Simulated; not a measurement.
# CH₃BOTe: a short trajectory

The runs use an electronic-structure code, Gaussian basis; revPBE/def2-SVP.

### 1 Structure used throughout

The geometry comes from an earlier relaxation with PBE0-D4/def2-TZVP; it is a stationary point, not always the lowest conformer. Te takes the def2 core potential; no spin-orbit term is included.

SMILES `O=CB[TeH]`, 7 atoms, charge 0, spin multiplicity 1.

Atoms are counted from 1 here; the program's logs count them from 0.

Bond lengths: O1–C2 1.209 Å, C2–B3 1.574 Å, C2–H5 1.119 Å, B3–Te4 2.097 Å, B3–H6 1.192 Å, Te4–H7 1.660 Å. Angles: O1–C2–B3 123.5°, O1–C2–H5 119.2°, B3–C2–H5 117.2°, C2–B3–Te4 121.3°, C2–B3–H6 121.7°, Te4–B3–H6 117.0°, B3–Te4–H7 95.3°.

### 2 Dynamics

The input, in.yaml:

```yaml
crystal:
  periodic: [false, false, false]
  atoms:
    - {symbol: O, position_ang: [-1.646258, 0.260385, -0.924217]}
    - {symbol: C, position_ang: [-0.592697, 0.703222, -0.528318]}
    - {symbol: B, position_ang: [0.133672, 0.189544, 0.769557]}
    - {symbol: Te, position_ang: [1.236284, -1.594108, 0.766598]}
    - {symbol: H, position_ang: [-0.098874, 1.530689, -1.097730]}
    - {symbol: H, position_ang: [0.112130, 0.810755, 1.786940]}
    - {symbol: H, position_ang: [0.917246, -1.968489, -0.818429]}
basis:
  gaussian: {orbitals: def2-SVP}
hamiltonian: {xc: {name: revPBE}}
md: {timestep: 0.5 fs, n_steps: 50, ensemble: nvt_nose_hoover, temperature: 500, initial_velocities: maxwell_boltzmann, seed: 951}
```

Launch:

```bash
dft run in.yaml --threads 2 --pin off --events-out ev --progress --plain --max-ram 4352MiB
```

Q: Estimate wall time and peak memory on 2 threads of Arm Neoverse N1, shared host.

About 1.7 min, with a peak of 0.36 GiB.
